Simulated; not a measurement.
# CH6FNOSi: vertical spin-state energies in Python

Which spin state of CH6FNOSi lies lowest at this geometry? Aim: vertical spin-state energies, for CH6FNOSi, run from a script. SMILES: CN[SiH](O)F.

All numbers are computed with an electronic-structure code, driven from Python. Level of theory: B3LYP/cc-pVDZ.

## Step 1: The system

Bond lengths: C1–N2 1.427 Å, N2–Si3 1.701 Å, Si3–O4 1.672 Å, Si3–F5 1.619 Å, C1–H6 1.117 Å, C1–H7 1.056 Å, C1–H8 1.127 Å, N2–H9 1.009 Å, Si3–H10 1.432 Å, O4–H11 0.902 Å. Angles (14 of 16 angles, heavy atoms first): C1–N2–Si3 124.2°, N2–Si3–O4 102.1°, N2–Si3–F5 106.1°, O4–Si3–F5 105.8°, C1–N2–H9 108.8°, Si3–N2–H9 108.8°, N2–C1–H6 110.8°, N2–C1–H7 115.5°, N2–C1–H8 109.0°, N2–Si3–H10 110.7°, O4–Si3–H10 116.5°, F5–Si3–H10 114.4°, Si3–O4–H11 117.8°, H6–C1–H7 109.0°.

The script holds or builds the structure itself.

## Step 2: The code

ch6fnosi_spin.py

```python
"""Vertical spin-state energies of CH6FNOSi."""

import dft as az

geometry_ang = [
    ("C", (-0.3321, 0.8881, 1.1478)),
    ("N", (0.3633, 0.571, -0.0575)),
    ("Si", (-0.0413, -0.7244, -1.0822)),
    ("O", (0.468, -2.0465, -0.1952)),
    ("F", (0.964, -0.6286, -2.3471)),
    ("H", (0.1022, 1.7985, 1.6286)),
    ("H", (-0.3805, 0.1116, 1.8621)),
    ("H", (-1.3701, 1.2426, 0.8892)),
    ("H", (0.4516, 1.4097, -0.6116)),
    ("H", (-1.4304, -0.6832, -1.4257)),
    ("H", (1.2707, -1.9958, 0.2123)),
]
geometry = az.Crystal.molecule()
for symbol, xyz in geometry_ang:
    geometry = geometry.atom(symbol, xyz)

job = (
    geometry.calculation()
    .basis(gaussian="cc-pVDZ")
    .functional("B3LYP")
)
found = {}
for unpaired in [0, 2]:
    report = job.spin("collinear", total=unpaired).run(threads=1).report
    s = unpaired / 2
    found[unpaired] = report["free_energy_ev"]
    print(f"2S+1 = {unpaired + 1}: E = {found[unpaired]:.5f} eV, <S^2> = {abs(report['mean_field']['state']['spin_squared']):.3f} (pure state {s * (s + 1):.2f})")
lowest = min(found, key=found.get)
for unpaired, e in found.items():
    print(f"multiplicity {unpaired + 1}: {(e - found[lowest]):.3f} eV above the lowest")
```

## Step 3: What the engine is handed

The package turns the script's settings into the engine's input (first run):

```yaml
crystal:
  periodic: [false, false, false]
  atoms:
    - { symbol: C, position_ang: [-0.3321, 0.8881, 1.1478] }
    - { symbol: "N", position_ang: [0.3633, 0.571, -0.0575] }
    - { symbol: Si, position_ang: [-0.0413, -0.7244, -1.0822] }
    - { symbol: O, position_ang: [0.468, -2.0465, -0.1952] }
    - { symbol: F, position_ang: [0.964, -0.6286, -2.3471] }
    - { symbol: H, position_ang: [0.1022, 1.7985, 1.6286] }
    - { symbol: H, position_ang: [-0.3805, 0.1116, 1.8621] }
    - { symbol: H, position_ang: [-1.3701, 1.2426, 0.8892] }
    - { symbol: H, position_ang: [0.4516, 1.4097, -0.6116] }
    - { symbol: H, position_ang: [-1.4304, -0.6832, -1.4257] }
    - { symbol: H, position_ang: [1.2707, -1.9958, 0.2123] }
basis:
  gaussian:
    orbitals: cc-pVDZ
hamiltonian:
  xc: b3lyp
magnetization:
  spin_polarized: true
  initial_magnetization: 0.0
```

## Step 4: The run

The run is started by

```
$ python ch6fnosi_spin.py
```

What it wrote:

```text
2S+1 = 1: E = -15269.60840 eV, <S^2> = 0.000 (pure state 0.00)
2S+1 = 3: E = -15263.11842 eV, <S^2> = 2.004 (pure state 2.00)
multiplicity 1: 0.000 eV above the lowest
multiplicity 3: 6.490 eV above the lowest
```

It took 32 s on 1 thread of Arm Neoverse V1, shared host; peak memory 0.37 GiB.

## Step 5: Inputs of later runs

The engine's inputs for the other runs:

Run 2, against run 1:

```diff
@@ -22 +22 @@
-  initial_magnetization: 0.0
+  initial_magnetization: 2.0
```

Lines on the test bed's own set-up are left out of the output.

## Step 6: What each run gave

One row for each of the 2 runs:

| run | 2S+1 | energy from run 1 (eV) | <S²> | SCF cycles | CPU time (s) |
| --- | --- | --- | --- | --- | --- |
| 1 | 1 | 0.0000 | 0.00 | 17 | 6.1 |
| 2 | 3 | 6.4900 | 2.00 | 77 | 25 |

## Step 7: Results

| quantity | value |
| --- | --- |
| runs compared | 2 |
| lowest | run 1 (2S+1 = 1) |
| next above it by | 6.490 eV |

In words: In order: multiplicity 1 (+0.00 eV) and multiplicity 3 (+6.49 eV), all at the one geometry. What to keep in mind:
- The geometry is a force-field or estimated start, not a minimum of this method, and the basis set is short of its limit. All parts are taken at fixed geometry, without zero-point energy.
- b3lyp holds the VWN-RPA fit, as in Gaussian; the form of ORCA and Turbomole is b3lyp5.
